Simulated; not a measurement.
# k/cubic: the cell at several levels of theory, part 2 of 3

The system is k/cubic, cubic fluorite host, a generated structure that needn't be the ground state.

Plane waves.

## 3. Relaxing with r2SCAN

It starts from the cell of step 2.

The input, input.yaml:

```yaml
crystal:
  lattice:
    - [3.5529209052, -5.0369282324, 0.0]
    - [3.5529209052, 5.0369282324, 0.0]
    - [0.0, 0.0, 3.5703617028]
  atoms:
    - { symbol: Hf, position: [0.0, 0.5, 0.0] }
    - { symbol: O, position: [0.3798398229, 0.1332860861, 0.5] }
    - { symbol: O, position: [0.1332860861, 0.3798398229, 0.5] }
    - { symbol: Ti, position: [0.5, 0.5, 0.5] }
    - { symbol: O, position: [0.874225844, 0.125774156, 0.0] }
    - { symbol: O, position: [0.6199566089, 0.3800433911, 0.0] }
    - { symbol: Hf, position: [0.0, 0.0, 0.5] }
    - { symbol: O, position: [0.3800433911, 0.6199566089, 0.0] }
    - { symbol: O, position: [0.125774156, 0.874225844, 0.0] }
    - { symbol: Hf, position: [0.5, 0.0, 0.0] }
    - { symbol: O, position: [0.8667139139, 0.6201601771, 0.5] }
    - { symbol: O, position: [0.6201601771, 0.8667139139, 0.5] }
kpoints:
  mp_grid: { grid: [4, 4, 6] }
hamiltonian:
  xc: r2scan
scf:
  occupations: { method: fermi_dirac, width: 0.02 }
relax:
  f_tol: 0.005
  cell: {}
```

Log:

```text
Engine: dft, x86_64-unknown-linux-gnu
Pseudopotentials: kind: paw
Pseudopotential: Hf, paw, valence charge 26, recommended cutoff 500 eV (meta_gga), Hf.paw
Pseudopotential: O, paw, valence charge 6, recommended cutoff 500 eV (meta_gga), O.paw
Pseudopotential: Ti, paw, valence charge 12, recommended cutoff 500 eV (meta_gga), Ti.paw
Functional definition: r2SCAN
  parameter k0 = 0.174
  parameter k1 = 0.065
  parameter a1 = 4.9479
  exchange = r2scan_x(k0 = k0, k1 = k1, a1 = a1)
  correlation = r2scan_c
Crystal: 12 atoms, lattice volume = 127.789 Å³
Basis set: ecut = 500 eV, 3251 PW (Γ), exchange–correlation on 180×180×108 points (64 copies of the dense FFT grid, shifted against one another)
Bands: 83, of which v1, the nominal top of the filled ones, is band 69 counted from 1 (68 counted from 0)
Symmetry: 8 space group operations
Space group: Cmmm (ITA 65), of the structure as read, at distance tolerance 5.0e-5 Å
k-points: 28 of 96
Non-local potential: Hf, projectors of the file, l = 0: 3, l = 1: 2, l = 2: 2, l = 3: 3
Non-local potential: O, projectors of the file, l = 0: 2, l = 1: 2, l = 2: 1
Non-local potential: Ti, projectors of the file, l = 0: 3, l = 1: 2, l = 2: 3, l = 3: 1
PAW form: soft (Blöchl's): semilocal exchange-correlation on the pseudo side does not see the compensation charge
PAW frozen core: Hf, regenerated for the run's functional (the file was generated under x = pbe(κ = 0.804, μ = 0.2195149727645171), c = pbe(β = 0.06672455060314922))
PAW frozen core: O, regenerated for the run's functional (the file was generated under x = pbe(κ = 0.804, μ = 0.2195149727645171), c = pbe(β = 0.06672455060314922))
PAW frozen core: Ti, regenerated for the run's functional (the file was generated under x = pbe(κ = 0.804, μ = 0.2195149727645171), c = pbe(β = 0.06672455060314922))
PAW one-centre angular grid: Hf, 974 points (default); XC on 160 Gauss nodes
PAW one-centre angular grid: O, 302 points (default); XC on 160 Gauss nodes
PAW one-centre angular grid: Ti, 590 points (default); XC on 160 Gauss nodes
Initial density: superposition of atomic densities (neutral atoms: chi_scale 0, normalization atom), corrected by the library's trained network
Initial wavefunctions: pseudopotential atomic-orbital guess
Functional: x = r2scan, c = r2scan; τ floored in thin density (d = 2e-4 eV/Å³)
SCF iter   1: F=—  HF=-54273.490814 eV  |F-HF|=—  |Δ(HF+E_count)|=         —  Δρ=1.77e-2  dr2=4.74e-1  dr2_τ=8.56e-1  ethr=1.77e-3  ⟨swp⟩=5.9  Hψ=7307  notcnv=0  defer=84
preconditioner: auto → Resta (q_TF=auto, 2.763 Å⁻¹)  ε∞=5.2  [insulator: Δε(μ)=2.509 eV  Ē_g=18.177 eV  σ=0.020 eV  W_gap=1.00  n_scr=48 (ndim 8)  ℏωp=37.5 eV  f_vac=0.056  D(μ)=0.00/eV (n_scr^D=0)  ε∞_Penn≈5.2]
SCF iter   2: F=—  HF=-54273.706724 eV  |F-HF|=—  |Δ(HF+E_count)|=   2.16e-1  Δρ=7.77e-3  dr2=6.10e-2  dr2_τ=1.90e-2  ethr=3.44e-4  ⟨swp⟩=3.0  Hψ=4806  notcnv=0  defer=252
SCF iter   3: F=—  HF=-54273.703191 eV  |F-HF|=—  |Δ(HF+E_count)|=   3.53e-3  Δρ=3.98e-3  dr2=1.41e-2  dr2_τ=1.49e-3  ethr=4.42e-5  ⟨swp⟩=3.0  Hψ=4128  notcnv=0  defer=168
automatic band count: iteration 3 solves 80 bands in place of 83: the levels show a gap, and the empty bands left out lie too high to hold charge; the band table lists the bands solved (type scf.n_extra_bands for more)
SCF iter   4: F=—  HF=-54273.703251 eV  |F-HF|=—  |Δ(HF+E_count)|=   6.02e-5  Δρ=1.63e-3  dr2=2.58e-3  dr2_τ=4.04e-4  ethr=1.02e-5  ⟨swp⟩=2.0  Hψ=3006  notcnv=0  defer=168
SCF iter   5: F=—  HF=-54273.703391 eV  |F-HF|=—  |Δ(HF+E_count)|=   1.40e-4  Δρ=2.75e-4  dr2=7.66e-5  dr2_τ=1.63e-5  ethr=1.87e-6  ⟨swp⟩=2.0  Hψ=3644  notcnv=0  defer=168
SCF iter   6: F=—  HF=-54273.703280 eV  |F-HF|=—  |Δ(HF+E_count)|=   1.11e-4  Δρ=1.59e-4  dr2=2.82e-5  dr2_τ=2.71e-6  ethr=5.55e-8  ⟨swp⟩=2.0  Hψ=4005  notcnv=0  defer=168
SCF iter   7: F=—  HF=-54273.703287 eV  |F-HF|=—  |Δ(HF+E_count)|=   7.26e-6  Δρ=5.76e-5  dr2=5.73e-6  dr2_τ=4.17e-7  ethr=2.05e-8  ⟨swp⟩=3.0  Hψ=4142  notcnv=0  defer=168
SCF iter   8: F=—  HF=-54273.703287 eV  |F-HF|=—  |Δ(HF+E_count)|=   3.94e-7  Δρ=2.31e-5  dr2=9.26e-7  dr2_τ=5.05e-8  ethr=4.15e-9  ⟨swp⟩=2.0  Hψ=3890  notcnv=0  defer=168
SCF iter   9: F=—  HF=-54273.703287 eV  |F-HF|=—  |Δ(HF+E_count)|=   2.35e-8  Δρ=1.65e-5  dr2=2.85e-7  dr2_τ=4.12e-8  ethr=6.71e-10  ⟨swp⟩=2.0  Hψ=3548  notcnv=0  defer=168
SCF iter  10: F=-54273.703287 eV  HF=-54273.703287 eV  |F-HF|=2.97e-9  |Δ(HF+E_count)|=   6.15e-8  Δρ=2.77e-6  dr2=1.00e-8  dr2_τ=2.48e-9  ethr=7.25e-11  ⟨swp⟩=4.2  Hψ=8223  notcnv=0
SCF 1 converged in 10 iterations: F = -54273.703287 eV  dr2 = 1.00e-8
relax step   1: F+E_penalty+E_count = -54273.70328695 eV  Δ(F+E_penalty+E_count) = +0.000e0 eV  max|allowed force component| = 4.663e-2 eV/Å  Δτ_max = 0.0000 Å  P = -5.961 GPa  Ω = 127.789 Å³  (10 SCF iters, dr2 threshold 1.00e-7 eV, accepted)
Crystal: 12 atoms, lattice volume = 124.473 Å³
Basis set: ecut = 500 eV, 3143 PW (Γ), exchange–correlation on 180×180×108 points (64 copies of the dense FFT grid, shifted against one another)
Initial density: handed on by an earlier stage of this run
Initial wavefunctions: those handed on with the density
iter 1 solved again at ethr=2.59e-5 eV; its pass at ethr=3.10e-3 eV (dr2=3.58e-2 eV) is discarded
SCF iter   1: F=—  HF=-54273.702236 eV  |F-HF|=—  |Δ(HF+E_count)|=         —  Δρ=4.37e-3  dr2=3.68e-2  dr2_τ=8.47e-2  ethr=2.59e-5  ⟨swp⟩=2.1  Hψ=8582  notcnv=0
automatic band count: iteration 1 solves 80 bands in place of 83: the levels show a gap, and the empty bands left out lie too high to hold charge; the band table lists the bands solved (type scf.n_extra_bands for more)
preconditioner: auto → Resta (q_TF=auto, 2.776 Å⁻¹)  ε∞=5.8  [insulator: Δε(μ)=2.154 eV  Ē_g=17.331 eV  σ=0.020 eV  W_gap=1.00  n_scr=48 (ndim 8)  ℏωp=37.9 eV  f_vac=0.053  D(μ)=0.00/eV (n_scr^D=0)  ε∞_Penn≈5.8]
SCF iter   2: F=—  HF=-54273.759579 eV  |F-HF|=—  |Δ(HF+E_count)|=   5.73e-2  Δρ=1.96e-3  dr2=5.74e-3  dr2_τ=7.12e-4  ethr=2.59e-5  ⟨swp⟩=3.5  Hψ=4656  notcnv=0
SCF iter   3: F=—  HF=-54273.759160 eV  |F-HF|=—  |Δ(HF+E_count)|=   4.19e-4  Δρ=1.08e-3  dr2=2.29e-3  dr2_τ=8.97e-5  ethr=4.16e-6  ⟨swp⟩=2.0  Hψ=4357  notcnv=0
SCF iter   4: F=—  HF=-54273.759027 eV  |F-HF|=—  |Δ(HF+E_count)|=   1.33e-4  Δρ=3.73e-4  dr2=1.99e-4  dr2_τ=2.89e-5  ethr=1.66e-6  ⟨swp⟩=2.0  Hψ=3721  notcnv=0
SCF iter   5: F=—  HF=-54273.758117 eV  |F-HF|=—  |Δ(HF+E_count)|=   9.10e-4  Δρ=1.78e-4  dr2=3.79e-5  dr2_τ=5.59e-6  ethr=1.44e-7  ⟨swp⟩=2.0  Hψ=4172  notcnv=0
SCF iter   6: F=—  HF=-54273.758124 eV  |F-HF|=—  |Δ(HF+E_count)|=   7.70e-6  Δρ=7.64e-5  dr2=5.56e-6  dr2_τ=1.16e-6  ethr=2.75e-8  ⟨swp⟩=2.0  Hψ=4172  notcnv=0
SCF iter   7: F=—  HF=-54273.758124 eV  |F-HF|=—  |Δ(HF+E_count)|=   3.80e-7  Δρ=2.56e-5  dr2=7.59e-7  dr2_τ=1.18e-7  ethr=8.70e-10  ⟨swp⟩=5.0  Hψ=9107  notcnv=0
SCF iter   8: F=-54273.758123 eV  HF=-54273.758123 eV  |F-HF|=7.29e-8  |Δ(HF+E_count)|=   7.73e-7  Δρ=1.19e-5  dr2=1.34e-7  dr2_τ=3.21e-8  ethr=5.50e-10  ⟨swp⟩=4.1  Hψ=8104  notcnv=0
SCF 2 converged in 8 iterations: F = -54273.758123 eV  dr2 = 1.34e-7
relax step   2: F+E_penalty+E_count = -54273.75812333 eV  Δ(F+E_penalty+E_count) = -5.484e-2 eV  max|allowed force component| = 1.286e-1 eV/Å  Δτ_max = 0.0047 Å  P = +0.926 GPa  Ω = 124.473 Å³  energy of the carried Pulay correction = +2.045e-3 eV  (8 SCF iters, dr2 threshold 1.20e-6 eV, accepted)
Crystal: 12 atoms, lattice volume = 124.863 Å³
Basis set: ecut = 500 eV, 3171 PW (Γ), exchange–correlation on 180×180×108 points (64 copies of the dense FFT grid, shifted against one another)
iter 1 solved again at ethr=9.92e-7 eV; its pass at ethr=3.10e-3 eV (dr2=1.37e-3 eV) is discarded
SCF iter   1: F=—  HF=-54273.758908 eV  |F-HF|=—  |Δ(HF+E_count)|=         —  Δρ=7.66e-4  dr2=1.30e-3  dr2_τ=8.82e-3  ethr=9.92e-7  ⟨swp⟩=2.0  Hψ=8643  notcnv=0
automatic band count: iteration 1 solves 80 bands in place of 83: the levels show a gap, and the empty bands left out lie too high to hold charge; the band table lists the bands solved (type scf.n_extra_bands for more)
preconditioner: auto → Resta (q_TF=auto, 2.774 Å⁻¹)  ε∞=5.8  [insulator: Δε(μ)=2.042 eV  Ē_g=17.252 eV  σ=0.020 eV  W_gap=1.00  n_scr=48 (ndim 8)  ℏωp=37.9 eV  f_vac=0.059  D(μ)=0.00/eV (n_scr^D=0)  ε∞_Penn≈5.8]
SCF iter   2: F=—  HF=-54273.760728 eV  |F-HF|=—  |Δ(HF+E_count)|=   1.82e-3  Δρ=3.52e-4  dr2=1.75e-4  dr2_τ=2.18e-5  ethr=9.45e-7  ⟨swp⟩=2.0  Hψ=4161  notcnv=0
SCF iter   3: F=—  HF=-54273.760611 eV  |F-HF|=—  |Δ(HF+E_count)|=   1.17e-4  Δρ=1.90e-4  dr2=7.08e-5  dr2_τ=3.07e-6  ethr=1.27e-7  ⟨swp⟩=2.0  Hψ=4143  notcnv=0
SCF iter   4: F=—  HF=-54273.760597 eV  |F-HF|=—  |Δ(HF+E_count)|=   1.39e-5  Δρ=7.12e-5  dr2=7.13e-6  dr2_τ=1.20e-6  ethr=5.13e-8  ⟨swp⟩=2.0  Hψ=3585  notcnv=0
SCF iter   5: F=-54273.760597 eV  HF=-54273.760597 eV  |F-HF|=1.11e-7  |Δ(HF+E_count)|=   4.84e-7  Δρ=2.93e-5  dr2=1.05e-6  dr2_τ=1.12e-7  ethr=8.70e-10  ⟨swp⟩=3.1  Hψ=9667  notcnv=0
SCF 3 converged in 5 iterations: F = -54273.760597 eV  dr2 = 1.05e-6
relax step   3: F+E_penalty+E_count = -54273.76059701 eV  Δ(F+E_penalty+E_count) = -2.474e-3 eV  max|allowed force component| = 2.446e-2 eV/Å  Δτ_max = 0.0056 Å  P = -0.016 GPa  Ω = 124.863 Å³  energy of the carried Pulay correction = +1.802e-3 eV  (5 SCF iters, dr2 threshold 1.20e-6 eV, accepted)
[... 10 lines left out ...]
relax step   4: F+E_penalty+E_count = -54273.76065344 eV  Δ(F+E_penalty+E_count) = -5.643e-5 eV  max|allowed force component| = 3.691e-3 eV/Å  Δτ_max = 0.0010 Å  P = -0.020 GPa  Ω = 124.868 Å³  energy of the carried Pulay correction = +1.798e-3 eV  (5 SCF iters, dr2 threshold 3.74e-8 eV, accepted)
Initial wavefunctions: pseudopotential atomic-orbital guess (no wavefunctions were taken with the density)
iter 1 solved again at ethr=3.18e-8 eV; its pass at ethr=3.10e-3 eV (dr2=4.39e-5 eV) is discarded
SCF iter   1: F=—  HF=-54273.758509 eV  |F-HF|=—  |Δ(HF+E_count)|=         —  Δρ=7.78e-5  dr2=7.36e-7  dr2_τ=3.43e-6  ethr=3.18e-8  ⟨swp⟩=4.0  Hψ=14626  notcnv=0
preconditioner: auto → Resta (q_TF=auto, 2.774 Å⁻¹)  ε∞=5.4  [insulator: Δε(μ)=2.058 eV  Ē_g=18.013 eV  σ=0.020 eV  W_gap=1.00  n_scr=48 (ndim 8)  ℏωp=37.9 eV  f_vac=0.059  D(μ)=0.00/eV (n_scr^D=0)  ε∞_Penn≈5.4]
SCF iter   2: F=—  HF=-54273.758776 eV  |F-HF|=—  |Δ(HF+E_count)|=   2.67e-4  Δρ=4.11e-5  dr2=2.21e-7  dr2_τ=2.58e-7  ethr=5.33e-10  ⟨swp⟩=2.0  Hψ=4111  notcnv=0
SCF iter   3: F=—  HF=-54273.758776 eV  |F-HF|=—  |Δ(HF+E_count)|=   4.08e-7  Δρ=6.72e-6  dr2=9.07e-9  dr2_τ=8.74e-9  ethr=1.60e-10  ⟨swp⟩=2.0  Hψ=3808  notcnv=0
SCF iter   4: F=—  HF=-54273.758776 eV  |F-HF|=—  |Δ(HF+E_count)|=  7.28e-11  Δρ=1.33e-6  dr2=2.22e-9  dr2_τ=3.62e-10  ethr=6.57e-12  ⟨swp⟩=2.0  Hψ=4256  notcnv=0
SCF iter   5: F=—  HF=-54273.758776 eV  |F-HF|=—  |Δ(HF+E_count)|=  5.82e-11  Δρ=6.03e-7  dr2=5.95e-10  dr2_τ=2.73e-11  ethr=1.61e-12  ⟨swp⟩=2.0  Hψ=3499  notcnv=0
SCF iter   6: F=-54273.758776 eV  HF=-54273.758776 eV  |F-HF|=5.82e-11  |Δ(HF+E_count)|=  1.31e-10  Δρ=2.49e-7  dr2=8.80e-11  dr2_τ=1.27e-11  ethr=1.00e-12  ⟨swp⟩=3.2  Hψ=9391  notcnv=0
SCF 5 converged in 6 iterations: F = -54273.758776 eV  dr2 = 8.80e-11
relax step   5: F+E_penalty+E_count = -54273.75877618 eV  Δ(F+E_penalty+E_count) = +1.877e-3 eV  max|allowed force component| = 3.690e-3 eV/Å  Δτ_max = 0.0000 Å  P = -0.006 GPa  Ω = 124.868 Å³  stress off target by 3.28e-2 GPa  SCF on the basis re-selected at this cell (its energy is not comparable with the rows above)  (6 SCF iters)
basis re-selected at this cell: Δ(F+E_penalty+E_count) = +1.877e-3 eV, ΔP = +0.014 GPa vs the last step (what re-selecting the basis moved, of the pressure what is left beyond the Pulay correction that the steps carried, after the strain that the cell walked since its last selection, with what the two solves' SCF thresholds leave and, on support functions, any second-order correction that the steps lacked; it is no measure of the basis error at this ecutwfc). This SCF's stress stands 3.28e-2 GPa from its target on what of the cell is left free (relax.cell.stress_tol is 5.00e-2 GPa) and its largest allowed force component is 3.69e-3 eV/Å (relax.f_tol is 5.00e-3 eV/Å): within both
SCF converged after 6 iterations
Free energy (F): -54273.758776 eV
Harris-Foulkes:  -54273.758776 eV  (|F-HF|=5.82e-11)
Internal energy: -54273.758776 eV  (E = F + TS)
E sigma→0 (E₀):  -54273.758776 eV
Fermi energy:    16.027432 eV
--- Per-component energies (eV) ---
  E_band       = -102.837448
  E_kinetic    = 2951.661446
  E_local      = -19156.455238  (includes V_loc(G=0)·N_el)
  E_nonlocal   = -3360.604708
  E_hartree    = 8709.119401
  E_xc         = -1535.759955
  E_vxc        = -1863.661280  (∫ρ·V_xc dr)
  E_paw        = -23187.251425  (= ΣΔE_a)
  E_vpaw       = 3802.812379  (= ΣTr[D̂ρ^β])
  E_aug_tail   = 0.008497  (compensation charges beyond the density's cutoff)
  E_vtau       = 105.162464  (kinetic-family band-sum trace: ∫τ·v_τ [+ j·A + Jᵃ·Aᵃ] dr)
  E_ewald      = -18694.932375
  E_core_change = 0.455581  (= ΣΔE_core)
  E_smearing   = -0.000000  (= −TS)
  E_closure    = -0.000000  (closes the sum)
  Σ components = -54273.758776   (vs F -54273.758776, Δ=0.00e0)
--- Forces (eV/Å), atoms counted from 1 ---
  atom   1  Hf     0.00000000     0.00000000     0.00000000
  atom   2  O     -0.00076015     0.00272960    -0.00000000
  atom   3  O     -0.00076015    -0.00272960    -0.00000000
  atom   4  Ti    -0.00000000     0.00000000     0.00000000
  atom   5  O      0.00000000    -0.00368955    -0.00000000
  atom   6  O     -0.00000000     0.00057628    -0.00000000
  atom   7  Hf     0.00000000     0.00000000     0.00000000
  atom   8  O      0.00000000    -0.00057628     0.00000000
  atom   9  O     -0.00000000     0.00368955     0.00000000
  atom  10  Hf     0.00000000     0.00000000     0.00000000
  atom  11  O      0.00076015     0.00272960     0.00000000
  atom  12  O      0.00076015    -0.00272960     0.00000000
  max |Σ_I F_I| component: 0.00e0 eV/Å
--- Stress (GPa, compression-positive) ---
       -0.025079      -0.000000      -0.000000
       -0.000000       0.032784      -0.000000
       -0.000000      -0.000000      -0.025396
  P = ⅓ Tr σ = -0.0059 GPa (-0.059 kbar)
--- Band table (eV; the first three rows and the last of 28) ---
  k-point 0: bands = ["-47.8986", "-47.6484", "-47.6423", "-44.8934", "-20.0111", "-20.0071", "-19.9023", "-16.2250", "-16.0228", "-15.8480", "-15.8244", "-15.6573", "-15.6318", "-15.5827", "-15.5814", "-15.5792", "-5.1320", "-3.9528", "-3.7544", "-3.1244", "-3.0120", "-2.8622", "-2.7891", "-1.9081", "3.7400", "3.7558", "3.7578", "3.7734", "3.7767", "3.7831", "3.7969", "3.9923", "3.9969", "4.0048", "4.0062", "4.0179", "4.0250", "4.0330", "4.0347", "4.0373", "4.0428", "4.0431", "4.0444", "4.0532", "4.1551", "8.1412", "9.2085", "9.2205", "9.2386", "10.3590", "10.3639", "10.3820", "10.4079", "11.0595", "11.0857", "11.7395", "11.7906", "11.8921", "11.9907", "12.6939", "12.8662", "12.8666", "12.9911", "13.2121", "13.2538", "14.2475", "14.2660", "14.2735", "14.9904", "17.0489", "17.0931", "18.6617", "18.8532", "18.9792", "19.2566", "19.4827", "19.8085", "20.3614", "20.6922", "20.9372", "21.7392", "22.5106", "23.2022"]
  k-point 1: bands = ["-47.8971", "-47.6470", "-47.6409", "-44.8924", "-20.0096", "-20.0019", "-19.9245", "-16.1790", "-15.9995", "-15.9247", "-15.8236", "-15.6681", "-15.6649", "-15.6563", "-15.6364", "-15.5764", "-4.8831", "-3.8010", "-3.5631", "-3.1115", "-3.0799", "-2.9570", "-2.8465", "-2.0665", "3.7472", "3.7555", "3.7609", "3.7727", "3.7753", "3.7755", "3.7876", "3.9928", "4.0016", "4.0079", "4.0142", "4.0178", "4.0198", "4.0293", "4.0311", "4.0350", "4.0366", "4.0391", "4.0449", "4.0476", "4.1174", "8.4491", "9.3609", "9.4413", "9.6579", "10.0004", "10.0591", "10.4597", "10.5739", "10.7879", "11.0931", "11.1464", "11.1648", "12.4742", "12.6717", "12.7543", "12.8128", "12.8572", "13.1053", "13.3910", "13.4972", "13.6396", "13.7475", "14.2836", "14.8505", "17.1855", "17.3138", "18.7075", "18.8884", "18.8989", "19.5672", "19.7214", "20.0112", "20.5747", "20.6237", "20.6518", "22.3734", "22.5846", "23.2454"]
  k-point 2: bands = ["-47.8939", "-47.6442", "-47.6379", "-44.8903", "-20.0067", "-19.9915", "-19.9685", "-16.0736", "-16.0637", "-15.9493", "-15.8435", "-15.8230", "-15.8056", "-15.6909", "-15.6504", "-15.5653", "-4.2933", "-3.5175", "-3.2340", "-3.1757", "-3.1644", "-3.1433", "-2.9395", "-2.3662", "3.7495", "3.7569", "3.7647", "3.7656", "3.7708", "3.7754", "3.7809", "3.9909", "3.9956", "4.0136", "4.0154", "4.0170", "4.0174", "4.0231", "4.0243", "4.0337", "4.0340", "4.0391", "4.0433", "4.0463", "4.0668", "9.1553", "9.4734", "9.5663", "9.6888", "9.7315", "9.8247", "10.1676", "10.5164", "11.1152", "11.3739", "11.4354", "11.6100", "12.0382", "12.1668", "12.2673", "12.3641", "12.6955", "13.3957", "13.4280", "13.6851", "14.0574", "14.1236", "14.2419", "14.3976", "17.2373", "17.6196", "18.7133", "18.7933", "18.9813", "19.8807", "20.1033", "20.2044", "20.3332", "20.6396", "20.8144", "22.7837", "22.8129", "23.0710"]
  k-point 27: bands = ["-47.8924", "-47.6428", "-47.6365", "-44.8893", "-20.0063", "-19.9921", "-19.9875", "-16.2679", "-16.0782", "-16.0441", "-15.8143", "-15.7638", "-15.7476", "-15.6584", "-15.6562", "-15.5585", "-4.0203", "-3.8248", "-3.2493", "-3.0646", "-3.0171", "-2.9748", "-2.7950", "-2.7174", "3.7429", "3.7535", "3.7642", "3.7666", "3.7703", "3.7822", "3.7837", "3.9892", "3.9997", "4.0122", "4.0143", "4.0145", "4.0162", "4.0184", "4.0232", "4.0350", "4.0414", "4.0423", "4.0466", "4.0489", "4.0506", "8.1294", "8.1613", "10.3239", "10.3244", "10.3580", "10.3829", "10.9199", "11.0746", "11.0766", "11.2407", "11.7057", "11.7703", "11.9260", "11.9900", "12.7884", "12.8571", "12.9071", "12.9596", "13.1275", "13.1959", "13.2702", "13.3375", "14.9821", "14.9853", "17.1860", "17.3326", "18.3178", "18.6131", "18.9057", "19.3688", "19.4408", "20.2490", "20.6213", "20.6232", "20.8912", "22.3791", "22.9352", "22.9801"]
--- Relaxed structure (4 steps of the walk, 4 accepted, 1 SCFs on fresh bases) ---
  F+E_penalty+E_count = -54273.75877618 eV   max|allowed force component| = 3.690e-3 eV/Å   (the final SCF, on the basis selected at the relaxed cell)
  cell:  # Å, volume = 124.8680 Å³
    - [3.526098053745821, -4.99802163401288, 1.2295872186496962e-34]
    - [3.526098053745821, 4.99802163401288, 5.562942150478117e-34]
    - [3.7542301262746964e-34, 1.535821415294194e-34, 3.542652169753708]
  atoms:
    - { symbol: Hf, position: [-4.744876242769604e-69, 0.5, 4.677796012483895e-35] }
    - { symbol: O, position: [0.3798694725071895, 0.13336174903315778, 0.49999999999999994] }
    - { symbol: O, position: [0.13336174903315778, 0.3798694725071895, 0.49999999999999994] }
    - { symbol: Ti, position: [0.5, 0.5, 0.49999999999999994] }
    - { symbol: O, position: [0.8741962281941558, 0.12580377180584423, -2.5706806915452054e-35] }
    - { symbol: O, position: [0.6199237341943464, 0.38007626580565385, 2.317826853032561e-35] }
    - { symbol: Hf, position: [-1.9436010971279905e-20, 9.264078248743326e-21, 0.49999999999999994] }
    - { symbol: O, position: [0.38007626580565385, 0.6199237341943464, -1.2221268861444412e-35] }
    - { symbol: O, position: [0.12580377180584423, 0.8741962281941558, -1.3906961118195357e-35] }
    - { symbol: Hf, position: [0.5, -5.093227513369312e-69, 5.689211366534469e-35] }
    - { symbol: O, position: [0.8666382509668422, 0.6201305274928106, 0.49999999999999994] }
    - { symbol: O, position: [0.6201305274928106, 0.8666382509668422, 0.49999999999999994] }
```

It took 22 s on 1 × NVIDIA H100 80GB HBM3 with 2 threads of AMD EPYC 7R13 (Zen 3), shared host; peak host memory 1.2 GiB.

The path of the relaxation:

```
step  energy change (meV/atom)  largest force (eV/Å)  pressure (GPa)  volume (Å³/atom)
   1                       0.0                0.0466           -5.96            10.649
   2                      -4.6                0.1286            0.93            10.373
   3                      -4.8                0.0245           -0.02            10.405
   4                      -4.8                0.0037           -0.02            10.406
   5                      -4.6                0.0037           -0.01            10.406
```

Step 5 solves the same cell on a plane-wave basis chosen anew, so the energy can jump there without a move.

The table lists every geometry solved, with passes on a fresh basis, whose energies don't compare exactly with the rows above.

|  | before | after | change |
| --- | --- | --- | --- |
| a (Å) | 7.106 | 7.052 | -0.75 % |
| b (Å) | 10.074 | 9.996 | -0.77 % |
| c (Å) | 3.570 | 3.543 | -0.78 % |
| volume (Å³/atom) | 10.649 | 10.406 | -2.29 % |
| shortest distance (Å) | 2.129 | 2.113 | -0.78 % |
| space group | Cmmm | Cmmm | same |

[end of part 2 of 3]
